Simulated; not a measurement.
# NiS2: one candidate structure

Aim: relax NiS2 from this start, tetragonal zirconia type (P4_2/nmc, No. 137), and see where it ends.

Computed with an electronic-structure code (DFT PBE, scalar-relativistic, plane waves, PAW, unless a step's input says otherwise).

## 1. The system as given

Symmetry: P4_2/nmc, No. 137, tetragonal system. Conventional cell: a = 4.206 Å, b = 4.206 Å, c = 6.054 Å, α = 90.00°, β = 90.00°, γ = 90.00°. Ni (site symmetry -4m2) is surrounded by 8 S at 2.44 to 2.77 Å. S (site symmetry 2mm) has 4 Ni at 2.44 to 2.77 Å as nearest neighbours.

Coordinates:

```cif
data_structure
_symmetry_space_group_name_H-M 'P4_2/nmc:1'
_symmetry_Int_Tables_number 137
_cell_length_a 4.2056
_cell_length_b 4.2056
_cell_length_c 6.0545
_cell_angle_alpha 90.000
_cell_angle_beta 90.000
_cell_angle_gamma 90.000
_cell_volume 107.09
loop_
_atom_site_label
_atom_site_type_symbol
_atom_site_symmetry_multiplicity
_atom_site_Wyckoff_symbol
_atom_site_fract_x
_atom_site_fract_y
_atom_site_fract_z
_atom_site_occupancy
Ni1 Ni 2 a 0.00000 0.00000 0.00000 1
S1 S 4 d 0.00000 0.50000 0.20300 1
```

## 2. Probe: one point at the start

Contents of input.yaml:

```yaml
crystal:
  lattice:
    - [4.2056094179, 0.0, 0.0]
    - [0.0, 4.2056094179, 0.0]
    - [0.0, 0.0, 6.0544589851]
  atoms:
    - { symbol: Ni, position: [0.0, 0.0, 0.0], spin: 2.0 }
    - { symbol: Ni, position: [0.5, 0.5, 0.5], spin: 2.0 }
    - { symbol: S, position: [0.0, 0.5, 0.203] }
    - { symbol: S, position: [0.0, 0.5, 0.703] }
    - { symbol: S, position: [0.5, 0.0, 0.297] }
    - { symbol: S, position: [0.5, 0.0, 0.797] }
basis:
  ecutwfc: 420
kpoints:
  mp_grid: { grid: [4, 4, 4] }
hamiltonian:
  xc: pbe
scf:
  occupations: { method: gaussian, width: 0.1 }
  lower_state_search: "off"
output:
  forces: true
  stress: true
  eigenvalues: true
  populations: true
magnetization:
  spin_polarized: true
```

The run is started by

```
$ dft run input.yaml --threads 1 --pin off --max-ram 2560MiB --backend cpu --events-out ev --progress --plain --runs-dir out
```

The program printed, cut to the lines that bear on the results:

```text
Warning: RAYON_NUM_THREADS=1 ignored (pool sized by the plan → 1); use --threads N
[...]
Pseudopotentials: kind: paw
Pseudopotential: Ni, paw, valence charge 18, recommended cutoff 420 eV (normal), Ni.paw
Pseudopotential: S, paw, valence charge 6, recommended cutoff 420 eV (normal), S.paw
Functional definition: PBE
[...]
Crystal: 6 atoms, lattice volume = 107.086 Å³
Basis set: ecut = 420 eV, 2105 PW (Γ), exchange–correlation on 60×60×90 points (8 copies of the dense FFT grid, shifted against one another)
Bands: 39, of which v1, the nominal top of the filled ones, is band 30 counted from 1 (29 counted from 0)
Symmetry: 16 space group operations
Space group: P42/nmc (ITA 137), of the structure as read, at distance tolerance 4.7e-5 Å
[...]
  atom   3  S      0.00000000     0.00000000     0.10956800
  atom   4  S     -0.00000000     0.00000000     0.10956800
  atom   5  S     -0.00000000     0.00000000    -0.10956800
  atom   6  S      0.00000000     0.00000000    -0.10956800
[...]
--- Stress (GPa, compression-positive) ---
      -10.759668      -0.000000       0.000000
       -0.000000     -10.759668       0.000000
        0.000000       0.000000     -10.464947
  P = ⅓ Tr σ = -10.6614 GPa (-106.614 kbar)
--- Band table (eV; the first three rows and the last of 36) ---
[...]
--- Löwdin populations: 6 sites ---
  site symbol       q [e]    m [muB]
     0     Ni     17.2928     0.3223
     1     Ni     17.2928     0.3223
     2      S      6.2394     0.0840
     3      S      6.2394     0.0840
     4      S      6.2394     0.0840
     5      S      6.2394     0.0840
  spilling = 0.007617 (of n_electrons = 60.000000)
```

It took 20 s on 1 thread of Arm Neoverse V1, shared host; peak memory 0.38 GiB.

Site by site:

```csv
atom,moment in the atom's sphere (μB),Löwdin electrons
Ni1,0.35,17.29
Ni2,0.35,17.29
S3,0.05,6.24
S4,0.05,6.24
S5,0.05,6.24
S6,0.05,6.24
```

The Löwdin counts miss 0.46 of the 60 electrons, which the atomic orbitals do not span, so they are no charges.

Read-out: pressure -10.7 GPa, largest force 0.11 eV/Å, gap on this mesh none (metal). With stress or forces this large, a rough relaxation on a coarse mesh goes ahead of the careful one.

## 3. Rough relaxation on the coarse mesh

input.yaml, as its differences from that of step 2:

```diff
@@ -6,4 +6,4 @@
   atoms:
-    - { symbol: Ni, position: [0.0, 0.0, 0.0], spin: 2.0 }
-    - { symbol: Ni, position: [0.5, 0.5, 0.5], spin: 2.0 }
+    - { symbol: Ni, position: [0.0, 0.0, 0.0], spin: 0.38 }
+    - { symbol: Ni, position: [0.5, 0.5, 0.5], spin: 0.38 }
     - { symbol: S, position: [0.0, 0.5, 0.203] }
@@ -28 +28,6 @@
   spin_polarized: true
+relax:
+  adjacent_minimum: "off"
+  f_tol: 0.04
+  max_steps: 70
+  cell: { stress_tol: 0.4 }
```

The run is started by

```
$ dft run input.yaml --threads 1 --pin off --max-ram 2560MiB --backend cpu --events-out ev --progress --plain --runs-dir out
```

The program printed:

```text
Warning: RAYON_NUM_THREADS=1 ignored (pool sized by the plan → 1); use --threads N
Engine: dft, aarch64-unknown-linux-gnu
[... 4 set-up lines as earlier in the session ...]
  parameter kappa = 0.804
  parameter beta = 0.06672455060314922
  exchange = pbe_x(kappa = kappa, mu = beta*pi^2/3)
  correlation = pbe_c(beta = beta)
Crystal: 6 atoms, lattice volume = 107.086 Å³
Basis set: ecut = 420 eV, 2105 PW (Γ), exchange–correlation on 60×60×90 points (8 copies of the dense FFT grid, shifted against one another)
Bands: 37, of which v1, the nominal top of the filled ones, is band 30 counted from 1 (29 counted from 0)
[... 2 set-up lines as earlier in the session ...]
Magnetic group: BNS 137.507 (UNI 1167), of the structure as read, at distance tolerance 4.7e-5 Å
k-points: 18 of 64
Non-local potential: Ni, projectors of the file, l = 0: 3, l = 1: 2, l = 2: 3, l = 3: 1
Non-local potential: S, projectors of the file, l = 0: 2, l = 1: 2, l = 2: 2
PAW form: soft (Blöchl's): semilocal exchange-correlation on the pseudo side does not see the compensation charge
PAW one-centre angular grid: Ni, 590 points (default); XC on 64 Gauss nodes
PAW one-centre angular grid: S, 110 points (default); XC on 64 Gauss nodes
Initial density: superposition of atomic densities (chi_scale 0.1, normalization cell, long waves kept (reshape's long-wave potential 0.00 eV rms))
Starting moments: Σ|m| = 0.76 μB on 2 of 6 sites
Initial wavefunctions: pseudopotential atomic-orbital guess
Functional: x = pbe(κ = 0.804, μ = 0.2195149727645171), c = pbe(β = 0.06672455060314922)
SCF iter   1: F=—  HF=-15290.100980 eV  |F-HF|=—  |Δ(HF+E_count)|=         —  Δρ=1.20e-1 (↑8.23e-2 ↓1.20e-1)  dr2=4.08e1  dr2_m=3.52e-1  M=0.269 μB ∫|m|=0.278 μB  β_m=0.30  ethr=3.10e-3  ⟨swp⟩=7.0  Hψ=5112  notcnv=0
preconditioner: auto → Kerker (q_TF=auto, 2.477 Å⁻¹)  [metal: Δε(μ)=0.016 eV  Ē_g=7.684 eV  σ=0.100 eV  W_gap=0.09  n_scr=28 (ndim 8)  ℏωp=23.8 eV  f_vac=0.012  D(μ)=8.28/eV (n_scr^D=98)]
spin=Collinear: Kerker preconditioning applied to the charge; magnetization (m = ρ↑ − ρ↓) channel mixes plain (no charge-response kernel on spin).
SCF iter   2: F=—  HF=-15288.172317 eV  |F-HF|=—  |Δ(HF+E_count)|=    1.93e0  Δρ=9.88e-2 (↑9.88e-2 ↓9.47e-2)  dr2=2.50e1  dr2_m=7.55e-3  M=0.547 μB ∫|m|=0.556 μB  β_m=0.30  ethr=3.10e-3  ⟨swp⟩=3.0  Hψ=3327  notcnv=0  defer=52
SCF iter   3: F=—  HF=-15286.356778 eV  |F-HF|=—  |Δ(HF+E_count)|=    1.82e0  Δρ=3.58e-2 (↑2.42e-2 ↓3.58e-2)  dr2=4.99e0  dr2_m=3.68e-2  M=0.436 μB ∫|m|=0.455 μB  β_m=0.30  ethr=3.10e-3  ⟨swp⟩=2.6  Hψ=2900  notcnv=0  defer=21
SCF iter   4: F=—  HF=-15291.519908 eV  |F-HF|=—  |Δ(HF+E_count)|=    5.16e0  Δρ=1.53e-1 (↑1.46e-1 ↓1.53e-1)  dr2=9.07e1  dr2_m=1.57e-2  M=0.609 μB ∫|m|=0.618 μB  β_m=1.00  ethr=3.10e-3  ⟨swp⟩=3.0  Hψ=2782  notcnv=0  defer=40
SCF iter   5: F=—  HF=-15285.842523 eV  |F-HF|=—  |Δ(HF+E_count)|=    5.68e0  Δρ=1.38e-2 (↑7.18e-3 ↓1.38e-2)  dr2=5.54e-1  dr2_m=1.20e-2  M=0.553 μB ∫|m|=0.577 μB  β_m=0.30  ethr=3.10e-3  ⟨swp⟩=3.0  Hψ=2659  notcnv=0  defer=17
SCF iter   6: F=—  HF=-15285.814479 eV  |F-HF|=—  |Δ(HF+E_count)|=   2.80e-2  Δρ=8.65e-3 (↑8.65e-3 ↓8.65e-3)  dr2=2.94e-1  dr2_m=8.43e-4  M=0.642 μB ∫|m|=0.667 μB  β_m=1.00  ethr=9.23e-4  ⟨swp⟩=2.1  Hψ=1801  notcnv=0  defer=29
SCF iter   7: F=—  HF=-15285.826102 eV  |F-HF|=—  |Δ(HF+E_count)|=   1.16e-2  Δρ=1.25e-2 (↑1.02e-2 ↓1.25e-2)  dr2=4.61e-1  dr2_m=1.46e-3  M=0.643 μB ∫|m|=0.679 μB  β_m=0.30  ethr=4.91e-4  ⟨swp⟩=2.4  Hψ=1923  notcnv=0  defer=29
SCF iter   8: F=—  HF=-15285.804493 eV  |F-HF|=—  |Δ(HF+E_count)|=   2.16e-2  Δρ=4.11e-3 (↑4.11e-3 ↓3.97e-3)  dr2=6.00e-2  dr2_m=2.20e-4  M=0.678 μB ∫|m|=0.714 μB  β_m=1.00  ethr=4.91e-4  ⟨swp⟩=1.9  Hψ=1684  notcnv=0  defer=15
SCF iter   9: F=—  HF=-15285.807959 eV  |F-HF|=—  |Δ(HF+E_count)|=   3.47e-3  Δρ=3.51e-3 (↑3.51e-3 ↓2.57e-3)  dr2=3.49e-2  dr2_m=3.48e-4  M=0.711 μB ∫|m|=0.751 μB  β_m=1.00  ethr=1.00e-4  ⟨swp⟩=1.0  Hψ=1339  notcnv=0  defer=13
SCF iter  10: F=—  HF=-15285.806522 eV  |F-HF|=—  |Δ(HF+E_count)|=   1.44e-3  Δρ=1.41e-3 (↑1.41e-3 ↓3.63e-4)  dr2=1.81e-3  dr2_m=5.81e-4  M=0.744 μB ∫|m|=0.786 μB  β_m=1.00  ethr=5.82e-5  ⟨swp⟩=1.0  Hψ=1304  notcnv=0  defer=13
SCF iter  11: F=—  HF=-15285.806555 eV  |F-HF|=—  |Δ(HF+E_count)|=   3.31e-5  Δρ=7.86e-4 (↑7.86e-4 ↓4.36e-4)  dr2=1.92e-4  dr2_m=3.46e-4  M=0.769 μB ∫|m|=0.812 μB  β_m=1.00  ethr=3.02e-6  ⟨swp⟩=1.0  Hψ=1304  notcnv=0  defer=13
SCF iter  12: F=—  HF=-15285.806897 eV  |F-HF|=—  |Δ(HF+E_count)|=   3.43e-4  Δρ=9.13e-4 (↑2.45e-4 ↓9.13e-4)  dr2=5.10e-4  dr2_m=3.02e-4  M=0.790 μB ∫|m|=0.835 μB  β_m=1.00  ethr=3.20e-7  ⟨swp⟩=2.0  Hψ=1982  notcnv=0  defer=13
SCF iter  13: F=—  HF=-15285.807123 eV  |F-HF|=—  |Δ(HF+E_count)|=   2.25e-4  Δρ=6.60e-4 (↑2.46e-4 ↓6.60e-4)  dr2=1.72e-4  dr2_m=1.96e-4  M=0.806 μB ∫|m|=0.852 μB  β_m=1.00  ethr=3.20e-7  ⟨swp⟩=1.1  Hψ=1319  notcnv=0  defer=13
SCF iter  14: F=—  HF=-15285.807385 eV  |F-HF|=—  |Δ(HF+E_count)|=   2.62e-4  Δρ=3.96e-4 (↑3.92e-4 ↓3.96e-4)  dr2=1.55e-6  dr2_m=1.52e-4  M=0.819 μB ∫|m|=0.867 μB  β_m=1.00  ethr=2.87e-7  ⟨swp⟩=1.5  Hψ=1416  notcnv=0  defer=13
SCF iter  15: F=—  HF=-15285.807640 eV  |F-HF|=—  |Δ(HF+E_count)|=   2.56e-4  Δρ=3.83e-4 (↑3.83e-4 ↓3.79e-4)  dr2=7.10e-7  dr2_m=1.42e-4  M=0.831 μB ∫|m|=0.880 μB  β_m=0.30  ethr=2.59e-9  ⟨swp⟩=2.1  Hψ=2430  notcnv=0  defer=13
Mixer restart at iter 15: flushing history
spin-set hold released at iteration 15 (site moments' squared step at or under half its running peak, from the soft ceiling on): the magnetisation degrees of freedom join the quasi-Newton model from the next iteration; the mixer history was flushed
SCF iter  16: F=—  HF=-15285.808033 eV  |F-HF|=—  |Δ(HF+E_count)|=   3.93e-4  Δρ=6.03e-4 (↑5.62e-4 ↓6.03e-4)  dr2=2.50e-6  dr2_m=3.33e-4  M=0.841 μB ∫|m|=0.890 μB  β_m=0.65  ethr=1.18e-9  ⟨swp⟩=3.0  Hψ=2855  notcnv=0  defer=13
SCF iter  17: F=—  HF=-15285.808491 eV  |F-HF|=—  |Δ(HF+E_count)|=   4.58e-4  Δρ=8.75e-4 (↑8.75e-4 ↓7.96e-4)  dr2=5.54e-6  dr2_m=6.84e-4  M=0.858 μB ∫|m|=0.909 μB  β_m=0.67  ethr=1.18e-9  ⟨swp⟩=3.0  Hψ=3497  notcnv=0  defer=13
SCF iter  18: F=—  HF=-15285.809021 eV  |F-HF|=—  |Δ(HF+E_count)|=   5.30e-4  Δρ=1.97e-3 (↑3.58e-4 ↓1.97e-3)  dr2=4.34e-3  dr2_m=7.22e-4  M=0.883 μB ∫|m|=0.936 μB  β_m=0.09  ethr=1.18e-9  ⟨swp⟩=3.4  Hψ=3580  notcnv=0  defer=13  recentre
SCF iter  19: F=—  HF=-15285.808231 eV  |F-HF|=—  |Δ(HF+E_count)|=   7.89e-4  Δρ=3.69e-4 (↑3.69e-4 ↓3.08e-4)  dr2=4.30e-6  dr2_m=1.12e-4  M=0.861 μB ∫|m|=0.913 μB  β_m=0.10  ethr=1.18e-9  ⟨swp⟩=3.4  Hψ=3603  notcnv=0  defer=13
SCF iter  20: F=—  HF=-15285.808740 eV  |F-HF|=—  |Δ(HF+E_count)|=   5.08e-4  Δρ=5.97e-4 (↑5.97e-4 ↓5.34e-4)  dr2=3.80e-5  dr2_m=2.79e-4  M=0.883 μB ∫|m|=0.936 μB  β_m=0.30  ethr=1.18e-9  ⟨swp⟩=3.0  Hψ=3508  notcnv=0  defer=13
SCF iter  21: F=—  HF=-15285.809136 eV  |F-HF|=—  |Δ(HF+E_count)|=   3.96e-4  Δρ=2.87e-4 (↑2.87e-4 ↓2.03e-4)  dr2=7.27e-6  dr2_m=5.66e-5  M=0.939 μB ∫|m|=0.999 μB  β_m=0.59  ethr=1.18e-9  ⟨swp⟩=3.3  Hψ=3572  notcnv=0  defer=13
SCF iter  22: F=—  HF=-15285.809183 eV  |F-HF|=—  |Δ(HF+E_count)|=   4.71e-5  Δρ=5.66e-5 (↑5.66e-5 ↓3.91e-5)  dr2=1.16e-6  dr2_m=2.00e-6  M=0.969 μB ∫|m|=1.033 μB  β_m=0.79  ethr=1.18e-9  ⟨swp⟩=3.1  Hψ=3175  notcnv=0  defer=13
SCF iter  23: F=—  HF=-15285.809185 eV  |F-HF|=—  |Δ(HF+E_count)|=   1.75e-6  Δρ=3.36e-5 (↑1.03e-5 ↓3.36e-5)  dr2=7.56e-7  dr2_m=3.72e-7  M=0.966 μB ∫|m|=1.030 μB  β_m=0.90  ethr=1.18e-9  ⟨swp⟩=2.0  Hψ=2351  notcnv=0  defer=13
iter 24 did not close the SCF: its close was put off for a magnetic moment that had not settled (scf_convergence_deferred on its scf_iter line)
SCF iter  24: F=-15285.809185 eV  HF=-15285.809185 eV  |F-HF|=7.82e-9  |Δ(HF+E_count)|=   3.57e-7  Δρ=4.71e-6 (↑4.71e-6 ↓4.25e-6)  dr2=1.24e-8  dr2_m=1.44e-8  M=0.967 μB ∫|m|=1.031 μB  β_m=0.95  ethr=1.67e-10  ⟨swp⟩=7.1  Hψ=6078  notcnv=0
SCF iter  25: F=-15285.809185 eV  HF=-15285.809185 eV  |F-HF|=1.37e-9  |Δ(HF+E_count)|=   2.90e-8  Δρ=1.30e-6 (↑1.30e-6 ↓1.26e-6)  dr2=6.17e-10  dr2_m=1.48e-9  M=0.967 μB ∫|m|=1.031 μB  ethr=2.06e-11  ⟨swp⟩=2.0  Hψ=3751  notcnv=0
SCF 1 converged in 25 iterations: F = -15285.809185 eV  dr2 = 6.17e-10
relax step   1: F+E_penalty+E_count = -15285.80918503 eV  Δ(F+E_penalty+E_count) = +0.000e0 eV  max|allowed force component| = 1.096e-1 eV/Å  Δτ_max = 0.0000 Å  P = -10.661 GPa  Ω = 107.086 Å³  (25 SCF iters, dr2 threshold 1.00e-7 eV, accepted)
[... 22 lines left out ...]
relax step   2: F+E_penalty+E_count = -15286.38731060 eV  Δ(F+E_penalty+E_count) = -5.781e-1 eV  max|allowed force component| = 1.532e-1 eV/Å  Δτ_max = 0.0837 Å  P = -1.316 GPa  Ω = 94.184 Å³  energy of the carried Pulay correction = +1.537e-3 eV  (12 SCF iters, dr2 threshold 6.00e-7 eV, accepted)
[... 16 lines left out ...]
relax step   3: F+E_penalty+E_count = -15286.41398913 eV  Δ(F+E_penalty+E_count) = -2.668e-2 eV  max|allowed force component| = 1.303e-1 eV/Å  Δτ_max = 0.0452 Å  P = +1.289 GPa  Ω = 91.800 Å³  energy of the carried Pulay correction = +1.843e-3 eV  (10 SCF iters, dr2 threshold 6.00e-7 eV, accepted)
[... 16 lines left out ...]
relax step   4: F+E_penalty+E_count = -15286.45670212 eV  Δ(F+E_penalty+E_count) = -4.271e-2 eV  max|allowed force component| = 1.119e-2 eV/Å  Δτ_max = 0.1400 Å  P = -0.289 GPa  Ω = 92.921 Å³  energy of the carried Pulay correction = +1.698e-3 eV  (9 SCF iters, dr2 threshold 6.00e-7 eV, accepted)
[... 13 lines left out ...]
relax step   5: F+E_penalty+E_count = -15286.45823256 eV  Δ(F+E_penalty+E_count) = -1.530e-3 eV  max|allowed force component| = 1.334e-3 eV/Å  Δτ_max = 0.0138 Å  P = +0.010 GPa  Ω = 92.667 Å³  energy of the carried Pulay correction = +1.731e-3 eV  (7 SCF iters, dr2 threshold 6.00e-7 eV, accepted)
[... 13 lines left out ...]
relax step   6: F+E_penalty+E_count = -15286.45537969 eV  Δ(F+E_penalty+E_count) = +2.853e-3 eV  max|allowed force component| = 1.320e-3 eV/Å  Δτ_max = 0.0000 Å  P = +0.029 GPa  Ω = 92.667 Å³  stress off target by 2.32e-1 GPa  SCF on the basis re-selected at this cell (its energy is not comparable with the rows above)  (7 SCF iters)
basis re-selected at this cell: Δ(F+E_penalty+E_count) = +2.853e-3 eV, ΔP = +0.019 GPa vs the last step (what re-selecting the basis moved, of the pressure what is left beyond the Pulay correction that the steps carried, after the strain that the cell walked since its last selection, with what the two solves' SCF thresholds leave and, on support functions, any second-order correction that the steps lacked; it is no measure of the basis error at this ecutwfc). The dense FFT grid was sized anew with the basis: this SCF ran on 27×27×40 points, the steps before it on 30×30×45, so part of this shift can come from that change (see relax.cell in the input reference). This SCF's stress stands 2.32e-1 GPa from its target on what of the cell is left free (relax.cell.stress_tol is 4.00e-1 GPa) and its largest allowed force component is 1.32e-3 eV/Å (relax.f_tol is 4.00e-2 eV/Å): within both
SCF converged after 7 iterations
Magnetization: 1.5323 μB (30.7662 up, 29.2338 down)
Absolute magnetization: 1.6096 μB (∫|ρ↑−ρ↓|, with the PAW one-centre terms)
Spin contamination: 0.0211 ħ² per cell (⟨S²⟩ above its minimum at these occupations)
Per-site moments (μB) at R_I (Å): [(0.5245027635422042, 1.0179830022523055), (0.5245027635422043, 1.0179830022523053), (0.09833090754547008, 1.0179830022523055), (0.09833090754547005, 1.0179830022523055), (0.09833090754546978, 1.0179830022523053), (0.09833090754546994, 1.0179830022523055)]
Free energy (F): -15286.455380 eV
Harris-Foulkes:  -15286.455380 eV  (|F-HF|=3.41e-9)
Internal energy: -15286.432645 eV  (E = F + TS)
E sigma→0 (E₀):  -15286.444012 eV
Entropy (-TS):   -0.022735 eV (-3.789 meV/atom)
Fermi energy:    10.630301 eV
--- Per-component energies (eV) ---
  E_band       = -771.872048
  E_kinetic    = 982.603842
  E_local      = -10068.818605  (includes V_loc(G=0)·N_el)
  E_nonlocal   = 1398.744009
  E_hartree    = 4280.657257
  E_xc         = -553.560652
  E_vxc        = -562.743793  (∫ρ·V_xc dr)
  E_paw        = -5667.309429  (= ΣΔE_a)
  E_vpaw       = -1082.980671  (= ΣTr[D̂ρ^β])
  E_aug_tail   = 0.001033  (compensation charges beyond the density's cutoff)
  E_ewald      = -5658.750100
  E_smearing   = -0.022735  (= −TS)
  E_closure    = -0.000000  (closes the sum)
  Σ components = -15286.455380   (vs F -15286.455380, Δ=0.00e0)
--- Forces (eV/Å), atoms counted from 1 ---
  atom   1  Ni     0.00000000    -0.00000000    -0.00000000
  atom   2  Ni    -0.00000000     0.00000000     0.00000000
  atom   3  S      0.00000000     0.00000000     0.00131979
  atom   4  S     -0.00000000    -0.00000000     0.00131979
  atom   5  S     -0.00000000    -0.00000000    -0.00131979
  atom   6  S      0.00000000     0.00000000    -0.00131979
  max |Σ_I F_I| component: 4.16e-17 eV/Å
--- Stress (GPa, compression-positive) ---
        0.159767      -0.000000      -0.000000
       -0.000000       0.159767       0.000000
       -0.000000       0.000000      -0.231858
  P = ⅓ Tr σ = 0.0292 GPa (0.292 kbar)
--- Band table (eV; the first three rows and the last of 36) ---
  k-point 0 ↑: bands = ["-93.3541", "-93.3541", "-53.7550", "-53.7550", "-53.7549", "-53.7549", "-53.7449", "-53.7444", "-5.5343", "-3.6576", "-1.9212", "-0.0927", "2.6084", "4.7093", "4.7093", "4.9155", "4.9155", "5.0199", "7.4765", "7.4765", "8.1560", "8.1678", "8.1995", "8.4241", "8.7910", "9.7301", "10.0039", "10.0039", "10.1861", "10.1861", "10.2748", "11.9108", "12.1048", "12.1048", "12.8901", "14.3164", "14.3969"]
[... 3 lines left out ...]
--- Relaxed structure (5 steps of the walk, 5 accepted, 1 SCFs on fresh bases) ---
  F+E_penalty+E_count = -15286.45537969 eV   max|allowed force component| = 1.320e-3 eV/Å   (the final SCF, on the basis selected at the relaxed cell)
  cell:  # Å, volume = 92.6665 Å³
    - [4.013842984658862, -3.411313866925254e-34, -7.504891194238595e-33]
    - [-3.411313866925254e-34, 4.013842984658862, 6.822627733850507e-33]
    - [-1.1295251935974972e-32, 9.821958170768453e-33, 5.7517765111035315]
  atoms:
    - { symbol: Ni, position: [7.031330933093106e-34, -2.2897156547515488e-35, -7.640532838121257e-19] }
    - { symbol: Ni, position: [0.5, 0.5, 0.49999999999999994] }
    - { symbol: S, position: [3.997477357264324e-34, 0.5, 0.24968575151952063] }
    - { symbol: S, position: [5.371279515605259e-34, 0.5, 0.7496857515195205] }
    - { symbol: S, position: [0.5, -6.86914696425466e-35, 0.25031424848047934] }
    - { symbol: S, position: [0.5, 9.158862619006157e-35, 0.7503142484804792] }
--- Löwdin populations: 6 sites ---
  site symbol       q [e]    m [muB]
     0     Ni     17.3173     0.4793
     1     Ni     17.3173     0.4793
     2      S      6.2018     0.1488
     3      S      6.2018     0.1488
     4      S      6.2018     0.1488
     5      S      6.2018     0.1488
  spilling = 0.009303 (of n_electrons = 60.000000)
```

Run time: 87 s. Hardware: 1 thread of Arm Neoverse V1, shared host; peak memory 0.43 GiB.

Relaxation path:

```csv
step,energy from step 1 (eV/cell),largest force component (eV/Å),pressure (GPa),volume (Å³)
1,0.0000,0.1096,-10.66,107.09
2,-0.5781,0.1532,-1.32,94.18
3,-0.6048,0.1303,1.29,91.80
4,-0.6475,0.0112,-0.29,92.92
5,-0.6490,0.0013,0.01,92.67
6,-0.6462,0.0013,0.03,92.67
```

Step 1 is the start. Step 6 repeats the geometry before it on a plane-wave basis chosen anew for that cell, so its energy need not be comparable with the rows above.

|  | before | after | change |
| --- | --- | --- | --- |
| a (Å) | 4.206 | 4.014 | -4.6 % |
| b (Å) | 4.206 | 4.014 | -4.6 % |
| c (Å) | 6.054 | 5.752 | -5.0 % |
| volume (Å³/atom) | 17.85 | 15.44 | -13.5 % |
| shortest distance (Å) | 2.436 | 2.468 | +1.3 % |
| space group (0.01 Å) | P4_2/nmc | I4/mmm | changed |

Forces and stress were held to the start's 16 operations: a distortion of lower symmetry was not tested.

Site by site:

```csv
atom,moment in the atom's sphere (μB),Löwdin electrons
Ni1,0.52,17.32
Ni2,0.52,17.32
S3,0.10,6.20
S4,0.10,6.20
S5,0.10,6.20
S6,0.10,6.20
```

The Löwdin counts miss 0.56 of the 60 electrons, which the atomic orbitals do not span, so they are no charges.

[end of part 1 of 2]
